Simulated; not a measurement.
# PtAu2S4 (element-swapped structure): how the settings move a single-point run

How sensitive is a single-point run of PtAu2S4 (element-swapped structure) to its settings? A reference run comes first, then four runs with altered input.

Program: an electronic-structure code. Level of theory: reference: DFT PBE, plane waves, PAW, scalar-relativistic, no spin polarisation. These are calculated values, not measurements.

## Step 1: The system as given

Symmetry: I-42m, No. 121, tetragonal system. Conventional cell: a = 5.656 Å, b = 5.656 Å, c = 10.460 Å, α = 90.00°, β = 90.00°, γ = 90.00°. Around Pt (site symmetry -42m) lie 4 S at 2.27 Å. Au (site symmetry 222) has 4 S at 2.36 Å as nearest neighbours. S (site symmetry m) is surrounded by 1 Pt at 2.27 Å and 2 Au at 2.36 Å.

Structure file:

```cif
data_structure
_symmetry_space_group_name_H-M 'P 1'
_symmetry_Int_Tables_number 1
_cell_length_a 5.6560
_cell_length_b 5.6560
_cell_length_c 6.5840
_cell_angle_alpha 64.563
_cell_angle_beta 64.563
_cell_angle_gamma 90.000
_cell_volume 167.31
loop_
_atom_site_label
_atom_site_type_symbol
_atom_site_fract_x
_atom_site_fract_y
_atom_site_fract_z
_atom_site_occupancy
Pt1 Pt 0.00000 0.00000 0.00000 1
Au1 Au 0.00000 0.50000 0.00000 1
Au2 Au 0.50000 0.00000 0.00000 1
S1 S 0.35700 0.35700 0.76220 1
S2 S 0.64300 0.11920 0.23780 1
S3 S 0.88080 0.88080 0.76220 1
S4 S 0.11920 0.64300 0.23780 1
```

## Step 2: Reference

Input file input.yaml:

```yaml
crystal:
  lattice:
    - [0.0, 5.655993, 0.0]
    - [5.655993, 0.0, 0.0]
    - [2.827997, 2.827997, -5.230122]
  atoms:
    - { symbol: Pt, position: [0.0, 0.0, 0.0] }
    - { symbol: Au, position: [0.0, 0.5, 0.0] }
    - { symbol: Au, position: [0.5, 0.0, 0.0] }
    - { symbol: S, position: [0.357, 0.357, 0.7622] }
    - { symbol: S, position: [0.643, 0.1192, 0.2378] }
    - { symbol: S, position: [0.8808, 0.8808, 0.7622] }
    - { symbol: S, position: [0.1192, 0.643, 0.2378] }
  symmetry: { tolerance: 0.0003 }
kpoints:
  mp_grid: { grid: [4, 4, 4], shift: [0, 0, 0] }
magnetization:
  spin_polarized: false
scf:
  occupations: { method: fermi_dirac }
hamiltonian:
  pseudopotentials: { kind: paw }
  xc: pbe
basis:
  ecutwfc: 420
output:
  forces: true
  stress: true
  eigenvalues: true
```

Run with:

```
$ dft run input.yaml --threads 1 --pin off --max-ram 2560MiB --backend cpu --events-out ev --progress --plain --runs-dir out
```

Standard output (excerpt; [...] marks lines left out):

```text
Warning: RAYON_NUM_THREADS=1 ignored (pool sized by the plan → 1); use --threads N
[...]
Pseudopotentials: kind: paw
Pseudopotential: Pt, paw, valence charge 18, recommended cutoff 420 eV (normal), Pt.paw
Pseudopotential: Au, paw, valence charge 19, recommended cutoff 420 eV (normal), Au.paw
Pseudopotential: S, paw, valence charge 6, recommended cutoff 420 eV (normal), S.paw
Functional definition: PBE
[...]
Crystal: 7 atoms, lattice volume = 167.313 Å³
Basis set: ecut = 420 eV, 3273 PW (Γ), exchange–correlation on 80×80×90 points (8 copies of the dense FFT grid, shifted against one another)
Bands: 48, of which v1, the nominal top of the filled ones, is band 40 counted from 1 (39 counted from 0)
Symmetry: 8 space group operations
Space group: I-42m (ITA 121), of the structure as read, at distance tolerance 1.7e-3 Å
k-points: 13 of 64 (time reversal used)
[...]
SCF iter   1: F=—  HF=-42426.839742 eV  |F-HF|=—  |Δ(HF+E_count)|=         —  Δρ=5.63e-3  dr2=5.22e-2  ethr=1.77e-3  ⟨swp⟩=7.9  Hψ=2543  notcnv=0  defer=2
[...]
SCF iter   7: F=-42426.835650 eV  HF=-42426.835650 eV  |F-HF|=2.55e-8  |Δ(HF+E_count)|=   4.90e-8  Δρ=3.20e-6  dr2=3.26e-8  ethr=1.25e-10  ⟨swp⟩=9.2  Hψ=2524  notcnv=0
[...]
SCF converged after 7 iterations
Free energy (F): -42426.835650 eV
[...]
E sigma→0 (E₀):  -42426.759089 eV
Entropy (-TS):   -0.153121 eV (-21.874 meV/atom)
Fermi energy:    8.339692 eV
[...]
--- Forces (eV/Å), atoms counted from 1 ---
  atom   1  Pt    -0.00000000    -0.00000000    -0.00000000
  atom   2  Au     0.00000000     0.00000000     0.00000000
  atom   3  Au     0.00000000     0.00000000     0.00000000
  atom   4  S      0.34353927     0.34353927     1.32357998
  atom   5  S      0.34353940    -0.34353927    -1.32357995
  atom   6  S     -0.34353940    -0.34353940     1.32357992
  atom   7  S     -0.34353927     0.34353940    -1.32357995
[...]
--- Stress (GPa, compression-positive) ---
       13.859110      -0.000000       0.000000
       -0.000000      13.859110       0.000000
        0.000000       0.000000       6.267265
  P = ⅓ Tr σ = 11.3285 GPa (113.285 kbar)
--- Band table (eV; the first three rows and the last of 13) ---
[...]
```

It took 13 s on 1 thread of an Arm CPU, shared host; peak memory 0.39 GiB.

## Step 3: Variant: ecutwfc 29.4 Ry

input.yaml, as its differences from that of step 2:

```diff
@@ -24,3 +24,3 @@
 basis:
-  ecutwfc: 420
+  ecutwfc: "29.4 Ry"
 output:
@@ -29 +29,5 @@
   eigenvalues: true
+  write_density: true
+  write_potential: true
+  elf: true
+  volumetric_format: npy
```

Run with:

```
$ dft run input.yaml --threads 1 --pin off --max-ram 2560MiB --backend cpu --events-out ev --progress --plain --runs-dir out
```

Standard output (excerpt; [...] marks lines left out):

```text
Warning: basis.ecutwfc = 400.00737781602356 eV is below the records' recommended 420 eV, and the density's cutoff is lower with it unless basis.ecutrho_ratio is high enough to keep the records' density cutoff: compare with a run at a higher cutoff
Warning: RAYON_NUM_THREADS=1 ignored (pool sized by the plan → 1); use --threads N
[...]
[... 5 set-up lines as earlier in the session ...]
[...]
Crystal: 7 atoms, lattice volume = 167.313 Å³
Basis set: ecut = 400.00737781602356 eV, 3041 PW (Γ), exchange–correlation on 80×80×90 points (8 copies of the dense FFT grid, shifted against one another)
Bands: 48, of which v1, the nominal top of the filled ones, is band 40 counted from 1 (39 counted from 0)
[... 1 set-up line as earlier in the session ...]
[...]
SCF iter   7: F=-42426.833462 eV  HF=-42426.833462 eV  |F-HF|=2.59e-8  |Δ(HF+E_count)|=   4.99e-8  Δρ=3.21e-6  dr2=3.30e-8  ethr=1.25e-10  ⟨swp⟩=13.5  Hψ=4413  notcnv=0
[...]
SCF converged after 7 iterations
Free energy (F): -42426.833462 eV
[...]
E sigma→0 (E₀):  -42426.756900 eV
Entropy (-TS):   -0.153124 eV (-21.875 meV/atom)
Fermi energy:    8.339773 eV
[...]
--- Forces (eV/Å), atoms counted from 1 ---
  atom   1  Pt    -0.00000000    -0.00000000    -0.00000000
  atom   2  Au     0.00000000     0.00000000     0.00000000
  atom   3  Au     0.00000000     0.00000000     0.00000000
  atom   4  S      0.34375822     0.34375822     1.32416529
  atom   5  S      0.34375835    -0.34375822    -1.32416526
  atom   6  S     -0.34375835    -0.34375835     1.32416522
  atom   7  S     -0.34375822     0.34375835    -1.32416526
[...]
--- Stress (GPa, compression-positive) ---
       13.864004      -0.000000       0.000000
       -0.000000      13.864004       0.000000
        0.000000       0.000000       6.270565
  P = ⅓ Tr σ = 11.3329 GPa (113.329 kbar)
--- Band table (eV; the first three rows and the last of 13) ---
[...]
```

Wall time 19 s (1 thread of an Arm CPU, shared host); peak memory 0.4 GiB.

Changing the cutoff hardly moves the energy: +0.3 meV/atom.

## Step 4: Changing settings: dispersion d4, ecutwfc 18.4 Ry

input.yaml, as its differences from that of step 2:

```diff
@@ -23,4 +23,5 @@
   xc: pbe
+  dispersion: d4
 basis:
-  ecutwfc: 420
+  ecutwfc: "18.4 Ry"
 output:
@@ -29 +30,5 @@
   eigenvalues: true
+  write_density: true
+  write_potential: true
+  elf: true
+  volumetric_format: npy
```

Run with:

```
$ dft run input.yaml --threads 1 --pin off --max-ram 2560MiB --backend cpu --events-out ev --progress --plain --runs-dir out
```

Standard output:

```text
Warning: basis.ecutwfc = 250.34475346308957 eV is below the records' recommended 420 eV, and the density's cutoff is lower with it unless basis.ecutrho_ratio is high enough to keep the records' density cutoff: compare with a run at a higher cutoff
Warning: RAYON_NUM_THREADS=1 ignored (pool sized by the plan → 1); use --threads N
Engine: dft, aarch64-unknown-linux-gnu
[... 5 set-up lines as earlier in the session ...]
  parameter kappa = 0.804
  parameter beta = 0.06672455060314922
  exchange = pbe_x(kappa = kappa, mu = beta*pi^2/3)
  correlation = pbe_c(beta = beta)
Crystal: 7 atoms, lattice volume = 167.313 Å³
Basis set: ecut = 250.34475346308957 eV, 1541 PW (Γ), exchange–correlation on 60×60×72 points (8 copies of the dense FFT grid, shifted against one another)
Bands: 48, of which v1, the nominal top of the filled ones, is band 40 counted from 1 (39 counted from 0)
[... 2 set-up lines as earlier in the session ...]
k-points: 13 of 64 (time reversal used)
Non-local potential: Pt, projectors of the file, l = 0: 3, l = 1: 2, l = 2: 2, l = 3: 1
Non-local potential: Au, projectors of the file, l = 0: 3, l = 1: 2, l = 2: 2, l = 3: 1
Non-local potential: S, projectors of the file, l = 0: 2, l = 1: 2, l = 2: 2
PAW form: soft (Blöchl's): semilocal exchange-correlation on the pseudo side does not see the compensation charge
PAW one-centre angular grid: Pt, 590 points (default); XC on 64 Gauss nodes
PAW one-centre angular grid: Au, 590 points (default); XC on 64 Gauss nodes
PAW one-centre angular grid: S, 110 points (default); XC on 64 Gauss nodes
Initial density: superposition of atomic densities (neutral atoms: chi_scale 0, normalization atom), corrected by the library's trained network
Initial wavefunctions: pseudopotential atomic-orbital guess
Functional: x = pbe(κ = 0.804, μ = 0.2195149727645171), c = pbe(β = 0.06672455060314922)
SCF iter   1: F=—  HF=-42424.831443 eV  |F-HF|=—  |Δ(HF+E_count)|=         —  Δρ=2.12e-2  dr2=3.83e-1  ethr=1.77e-3  ⟨swp⟩=7.9  Hψ=2523  notcnv=0  defer=1
preconditioner: auto → LDOS  [metal: Δε(μ)=0.119 eV  Ē_g=8.997 eV  σ=0.100 eV  W_gap=0.29  n_scr=36 (ndim 8)  ℏωp=21.5 eV  f_vac=0.153  D(μ)=4.33/eV (n_scr^D=30)  β→1.0]
SCF iter   2: F=—  HF=-42424.766548 eV  |F-HF|=—  |Δ(HF+E_count)|=   6.49e-2  Δρ=8.61e-3  dr2=1.02e-1  ethr=4.79e-4  ⟨swp⟩=2.0  Hψ=1342  notcnv=0  defer=10
SCF iter   3: F=—  HF=-42424.733990 eV  |F-HF|=—  |Δ(HF+E_count)|=   3.26e-2  Δρ=1.38e-3  dr2=3.71e-3  ethr=1.27e-4  ⟨swp⟩=2.0  Hψ=1141  notcnv=0  defer=10
SCF iter   4: F=—  HF=-42424.733452 eV  |F-HF|=—  |Δ(HF+E_count)|=   5.38e-4  Δρ=4.22e-4  dr2=6.70e-4  ethr=4.64e-6  ⟨swp⟩=2.0  Hψ=926  notcnv=0  defer=10
SCF iter   5: F=—  HF=-42424.733332 eV  |F-HF|=—  |Δ(HF+E_count)|=   1.20e-4  Δρ=1.70e-4  dr2=6.34e-5  ethr=8.38e-7  ⟨swp⟩=2.0  Hψ=964  notcnv=0  defer=10
SCF iter   6: F=—  HF=-42424.733275 eV  |F-HF|=—  |Δ(HF+E_count)|=   5.75e-5  Δρ=3.61e-5  dr2=3.21e-6  ethr=7.92e-8  ⟨swp⟩=2.0  Hψ=839  notcnv=0  defer=10
SCF iter   7: F=—  HF=-42424.733274 eV  |F-HF|=—  |Δ(HF+E_count)|=   1.68e-7  Δρ=7.65e-6  dr2=1.68e-7  ethr=4.01e-9  ⟨swp⟩=2.1  Hψ=797  notcnv=0  defer=10
SCF iter   8: F=-42424.733274 eV  HF=-42424.733274 eV  |F-HF|=7.81e-9  |Δ(HF+E_count)|=   1.98e-8  Δρ=2.24e-6  dr2=1.24e-8  ethr=1.25e-10  ⟨swp⟩=13.2  Hψ=4181  notcnv=0
SCF 1 converged in 8 iterations: F = -42424.733274 eV  dr2 = 1.24e-8
SCF converged after 8 iterations
Free energy (F): -42424.733274 eV
Harris-Foulkes:  -42424.733274 eV  (|F-HF|=7.81e-9)
Internal energy: -42424.581282 eV  (E = F + TS)
E sigma→0 (E₀):  -42424.657278 eV
Entropy (-TS):   -0.151992 eV (-21.713 meV/atom)
Fermi energy:    8.325441 eV
--- Per-component energies (eV) ---
  E_band       = -1310.266623
  E_kinetic    = 2303.031009
  E_local      = -11303.652319  (includes V_loc(G=0)·N_el)
  E_nonlocal   = 435.440211
  E_hartree    = 4742.434961
  E_xc         = -1111.206947
  E_vxc        = -1209.501021  (∫ρ·V_xc dr)
  E_paw        = -31257.597304  (= ΣΔE_a)
  E_vpaw       = -1020.474834  (= ΣTr[D̂ρ^β])
  E_aug_tail   = 0.012507  (compensation charges beyond the density's cutoff)
  E_ewald      = -6230.628582
  E_disp       = -2.414819  (pairwise vdW)
  E_smearing   = -0.151992  (= −TS)
  E_closure    = 0.000000  (closes the sum)
  Σ components = -42424.733274   (vs F -42424.733274, Δ=0.00e0)
--- Forces (eV/Å), atoms counted from 1 ---
  atom   1  Pt    -0.00000000    -0.00000000    -0.00000000
  atom   2  Au     0.00000000     0.00000000     0.00000000
  atom   3  Au     0.00000000     0.00000000     0.00000000
  atom   4  S      0.36058904     0.36058904     1.43630884
  atom   5  S      0.36058918    -0.36058904    -1.43630881
  atom   6  S     -0.36058918    -0.36058918     1.43630877
  atom   7  S     -0.36058904     0.36058918    -1.43630881
  max |Σ_I F_I| component: 2.22e-16 eV/Å
--- Stress (GPa, compression-positive) ---
       12.471996      -0.000000       0.000000
       -0.000000      12.471996       0.000000
        0.000000       0.000000       4.010862
  P = ⅓ Tr σ = 9.6516 GPa (96.516 kbar)
--- Band table (eV; the first three rows and the last of 13) ---
  k-point 0: bands = ["-98.5220", "-98.5213", "-92.0133", "-49.8772", "-49.8772", "-49.7486", "-49.7486", "-49.7345", "-49.7311", "-46.0923", "-46.0923", "-45.9204", "-6.5117", "-5.3975", "-5.3035", "-5.3035", "0.1427", "0.6405", "1.4698", "1.4698", "1.9434", "2.0076", "2.0617", "2.9367", "3.2297", "3.2297", "3.4411", "3.7636", "3.7636", "3.8617", "3.9835", "4.9175", "4.9175", "5.4070", "5.8168", "6.1135", "6.2913", "6.2913", "6.8782", "7.2866", "9.0167", "9.2939", "9.2939", "10.0626", "12.7549", "12.8739", "14.4059", "15.0159"]
  k-point 1: bands = ["-98.5209", "-98.5204", "-92.0121", "-49.8720", "-49.8720", "-49.7432", "-49.7432", "-49.7246", "-49.7229", "-46.0831", "-46.0831", "-45.9060", "-6.4399", "-5.4682", "-5.3010", "-5.3010", "0.1118", "0.7298", "1.4370", "1.4370", "1.6285", "2.0588", "2.1465", "2.8265", "3.2618", "3.2618", "3.5269", "3.7079", "3.7079", "3.8525", "3.9892", "5.1115", "5.1115", "5.4282", "6.1426", "6.3926", "6.3926", "6.4050", "6.8487", "7.2281", "8.6895", "9.1517", "9.1517", "10.9506", "12.7553", "13.0205", "13.8328", "14.1731"]
  k-point 2: bands = ["-98.5204", "-98.5200", "-92.0114", "-49.8713", "-49.8713", "-49.7427", "-49.7427", "-49.7159", "-49.7154", "-46.0817", "-46.0817", "-45.8932", "-6.3501", "-5.5660", "-5.3002", "-5.3002", "0.0788", "0.8662", "1.3480", "1.4069", "1.4069", "2.0984", "2.1402", "2.7293", "3.3022", "3.3022", "3.6030", "3.6659", "3.6659", "3.8447", "3.9479", "5.2909", "5.2909", "5.4267", "6.4918", "6.5033", "6.5033", "6.7027", "6.7816", "7.1372", "8.5880", "8.9918", "8.9918", "11.6875", "12.8583", "13.0105", "13.3262", "13.6420"]
  k-point 12: bands = ["-98.5211", "-98.5211", "-92.0127", "-49.8792", "-49.8655", "-49.7517", "-49.7380", "-49.7268", "-49.7268", "-46.0879", "-46.0879", "-45.9108", "-5.7426", "-5.6280", "-5.6280", "-5.4420", "1.5035", "1.5035", "1.5654", "1.6441", "1.7820", "2.2241", "2.2241", "2.3321", "2.3321", "2.4553", "3.0074", "3.2164", "3.4297", "3.5671", "3.5671", "4.2002", "4.2002", "4.5448", "4.7269", "7.7177", "7.7770", "7.7770", "8.0006", "8.5133", "8.5194", "8.8519", "8.8519", "11.7596", "11.7596", "12.8292", "14.0755", "15.2025"]
```

Wall time 13 s (1 thread of an Arm CPU, shared host); peak memory 0.32 GiB.

Changing the dispersion term and cutoff moves the energy by +300.3 meV/atom, and the pressure goes from 11.3 to 9.7 GPa and the largest force goes from 1.41 to 1.52 eV/Å. The dispersion term itself accounts for -345.0 meV/atom of it. The log warns that the cutoff is under what these potentials recommend, so the shift holds truncation error.

(Part 1 of 2 ends here.)
